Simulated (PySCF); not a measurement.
**GeH2Cl (SMILES [Cl][GeH2]): UMP2/STO-3G**

Aim: the vertical ionisation energy of GeH2Cl at UMP2/STO-3G, from 2 runs. The job is set up through a Python script.

The results are computed with PySCF 2.14.0.

7 further runs of the same task are left out: 7 set aside as unsound or not needed.

## Step 1: The molecule

The species is GeH2Cl (4 atoms), meant as a doublet with charge 0. SMILES: `[Cl][GeH2]`. The shape is that of a PBE0-D4/def2-TZVP optimisation.

Bond lengths: Cl1–Ge2 2.156 Å, Ge2–H3 1.546 Å, Ge2–H4 1.546 Å. Angles: Cl1–Ge2–H3 106.8°, Cl1–Ge2–H4 106.8°, H3–Ge2–H4 112.3°.

## Step 2: The energy at UMP2/STO-3G

Input file calc.py:

```python
from pyscf import gto, mp

molecule = gto.Mole()
molecule.atom = 'Cl -1.562900 0.305200 0.993500; Ge 0.106700 -0.451100 -0.141600; H 0.072700 0.259600 -1.514200; H 1.383400 -0.113700 0.662300'
molecule.spin = 1
molecule.verbose = 4
molecule.charge = 0
molecule.basis = 'sto-3g'
molecule.max_memory = 1860
molecule.build()

mf = molecule.UHF()
mf.conv_tol = 1e-10
mf.kernel()
if not mf.converged:
    mf = mf.newton().run(mf.mo_coeff, mf.mo_occ)

pt = mp.MP2(mf, frozen=14).run()
etot = pt.e_tot
print('Final energy', etot)
```

On the command line:

```
$ OMP_NUM_THREADS=1 python calc.py
```

The log of the run:

```text
PySCF version 2.14.0

[INPUT] num. atoms = 4
[INPUT] num. electrons = 51
[INPUT] charge = 0
[INPUT] spin (= nelec alpha-beta = 2S) = 1
[INPUT] symmetry False subgroup None
[INPUT] Mole.unit = angstrom
[INPUT] Symbol           X                Y                Z      unit          X                Y                Z       unit  Magmom
[INPUT]  1 Cl    -1.562900000000   0.305200000000   0.993500000000 AA   -2.953452960083   0.576744413217   1.877442904755 Bohr   0.0
[INPUT]  2 Ge     0.106700000000  -0.451100000000  -0.141600000000 AA    0.201633777491  -0.852455454791  -0.267585219238 Bohr   0.0
[INPUT]  3 H      0.072700000000   0.259600000000  -1.514200000000 AA    0.137383089256   0.490572901937  -2.861423297816 Bohr   0.0
[INPUT]  4 H      1.383400000000  -0.113700000000   0.662300000000 AA    2.614247120723  -0.214861860363   1.251565612299 Bohr   0.0

[... 72 lines left out ...]
converged SCF energy = -2507.50633637417  <S^2> = 0.75158583  2S+1 = 2.0015852
[... 1 line left out ...]
******** <class 'pyscf.mp.ump2.UMP2'> ********
nocc = (np.int64(12), np.int64(11)), nmo = (15, 15)
frozen orbitals 14
E(UMP2) = -2507.53925302563  E_corr = -0.0329166514591857
E(SCS-UMP2) = -2507.54431016778  E_corr = -0.0379737936121008
E_corr(same-spin) = -0.00176098631414081
E_corr(oppo-spin) = -0.0311556651450449
Final energy -2507.5392530256277
```

Wall time 0.8 s (1 thread of Arm Neoverse V1, shared host); peak memory 0.12 GiB.

## Step 3: The singlet cation, same level

Input file start.xyz:

```xyz
4

Cl    -1.562900     0.305200     0.993500
Ge     0.106700    -0.451100    -0.141600
H      0.072700     0.259600    -1.514200
H      1.383400    -0.113700     0.662300
```

Input file job.py:

```python
from pyscf import gto, mp

mol = gto.Mole()
mol.atom = 'start.xyz'
mol.spin = 0
mol.basis = 'sto-3g'
mol.verbose = 4
mol.max_memory = 1860
mol.charge = 1
mol.build()

mf = mol.RHF()
mf.conv_tol = 1e-10
mf.kernel()
if not mf.converged:
    mf = mf.newton().run(mf.mo_coeff, mf.mo_occ)

pt = mp.MP2(mf, frozen=14).run()
etot = pt.e_tot
print(f'total energy: {etot:.8f} hartree')
```

On the command line:

```
$ OMP_NUM_THREADS=1 python job.py
```

The log of the run:

```text
PySCF version 2.14.0

[INPUT] num. atoms = 4
[INPUT] num. electrons = 50
[INPUT] charge = 1
[INPUT] spin (= nelec alpha-beta = 2S) = 0
[INPUT] symmetry False subgroup None
[INPUT] Mole.unit = angstrom
[INPUT] Symbol           X                Y                Z      unit          X                Y                Z       unit  Magmom
[INPUT]  1 Cl    -1.562900000000   0.305200000000   0.993500000000 AA   -2.953452960083   0.576744413217   1.877442904755 Bohr   0.0
[INPUT]  2 Ge     0.106700000000  -0.451100000000  -0.141600000000 AA    0.201633777491  -0.852455454791  -0.267585219238 Bohr   0.0
[INPUT]  3 H      0.072700000000   0.259600000000  -1.514200000000 AA    0.137383089256   0.490572901937  -2.861423297816 Bohr   0.0
[INPUT]  4 H      1.383400000000  -0.113700000000   0.662300000000 AA    2.614247120723  -0.214861860363   1.251565612299 Bohr   0.0

nuclear repulsion = 161.647276340246
number of shells = 15
number of NR pGTOs = 87
number of NR cGTOs = 29
basis = sto-3g
ecp = {}

******** <class 'pyscf.scf.hf.RHF'> ********
method = RHF
initial guess = minao
damping factor = 0
level_shift factor = 0
DIIS = <class 'pyscf.scf.diis.CDIIS'>
diis_start_cycle = 1
diis_space = 8
diis_damp = 0
SCF conv_tol = 1e-10
SCF conv_tol_grad = None
SCF max_cycles = 50
direct_scf = True
direct_scf_tol = 1e-13
Set gradient conv threshold to 1e-05
Initial guess from minao.
init E= -2504.31348131829
  HOMO = -0.564642304268507  LUMO = -0.336563061377053  gap/eV = 6.20635
cycle= 1 E= -2507.21678132608  delta_E= -2.9  |g|= 0.271  |ddm|= 2.21
  HOMO = -0.578015477923995  LUMO = -0.250826337500484  gap/eV = 8.90327
cycle= 2 E= -2507.24488672033  delta_E= -0.0281  |g|= 0.0457  |ddm|= 0.532
  HOMO = -0.634957082661339  LUMO = -0.235736357473917  gap/eV = 10.86335
cycle= 3 E= -2507.24630860249  delta_E= -0.00142  |g|= 0.0147  |ddm|= 0.112
  HOMO = -0.628974132726513  LUMO = -0.240186866302852  gap/eV = 10.57944
cycle= 4 E= -2507.24652495542  delta_E= -0.000216  |g|= 0.00601  |ddm|= 0.0426
  HOMO = -0.630753893338095  LUMO = -0.238715699489533  gap/eV = 10.66790
cycle= 5 E= -2507.24658656857  delta_E= -6.16e-05  |g|= 0.00175  |ddm|= 0.029
  HOMO = -0.630681730532365  LUMO = -0.238750478407131  gap/eV = 10.66499
cycle= 6 E= -2507.24659317277  delta_E= -6.6e-06  |g|= 0.000308  |ddm|= 0.0115
  HOMO = -0.630668635458782  LUMO = -0.23872985051287  gap/eV = 10.66520
cycle= 7 E= -2507.24659333893  delta_E= -1.66e-07  |g|= 8e-05  |ddm|= 0.00171
  HOMO = -0.630665895301775  LUMO = -0.238734582377657  gap/eV = 10.66499
cycle= 8 E= -2507.24659334875  delta_E= -9.82e-09  |g|= 2.32e-05  |ddm|= 0.000393
  HOMO = -0.630661059751144  LUMO = -0.238734838763481  gap/eV = 10.66486
cycle= 9 E= -2507.24659334952  delta_E= -7.7e-10  |g|= 3.44e-06  |ddm|= 0.00012
  HOMO = -0.630660537213981  LUMO = -0.238735098803379  gap/eV = 10.66483
cycle= 10 E= -2507.24659334954  delta_E= -2.05e-11  |g|= 7.09e-07  |ddm|= 1.64e-05
  HOMO = -0.630660368890582  LUMO = -0.238735102655569  gap/eV = 10.66483
Extra cycle  E= -2507.24659334954  delta_E= 9.09e-13  |g|= 3.66e-07  |ddm|= 2.04e-06
converged SCF energy = -2507.24659334954

******** <class 'pyscf.mp.mp2.RMP2'> ********
nocc = 11, nmo = 15
frozen orbitals 14
E(RMP2) = -2507.29551638912  E_corr = -0.0489230395867988
E(SCS-RMP2) = -2507.30107088206  E_corr = -0.0544775325218216
E_corr(same-spin) = -0.00488090190269647
E_corr(oppo-spin) = -0.0440421376841023
total energy: -2507.29551639 hartree
```

Wall time 0.78 s (1 thread of Arm Neoverse V1, shared host); peak memory 0.12 GiB.

## Step 4: Results

Level: UMP2/STO-3G, 14 core orbitals frozen.

```
                                                                  quantity           value
                                              doublet GeH2Cl: total energy  -2507.53925 Eh
                      doublet GeH2Cl: dipole moment (Hartree–Fock density)          3.22 D
doublet GeH2Cl: HOMO energy (Hartree–Fock orbitals) (highest over α and β)        -7.45 eV
 doublet GeH2Cl: LUMO energy (Hartree–Fock orbitals) (lowest over α and β)         3.96 eV
              doublet GeH2Cl: correlation energy (14 core orbitals frozen)       -32.9 mEh
                         doublet GeH2Cl: ⟨S²⟩ of the reference determinant           0.752
                                              singlet cation: total energy  -2507.29552 Eh
                       singlet cation: HOMO energy (Hartree–Fock orbitals)       -17.16 eV
                       singlet cation: LUMO energy (Hartree–Fock orbitals)        -6.50 eV
                     singlet cation: HOMO–LUMO gap (Hartree–Fock orbitals)        10.66 eV
              singlet cation: correlation energy (14 core orbitals frozen)       -48.9 mEh
                        vertical ionisation energy (to the singlet cation)        6.632 eV
```

The vertical ionisation energy comes to 6.63 eV (153 kcal/mol). Only the singlet of the ionised species was computed; a triplet could lie lower. In a minimal basis such a difference can be off by several eV, whatever the method. Mulliken charges (doublet GeH2Cl) of the mean-field density run from -0.39 on Cl1 to +0.59 on Ge2.
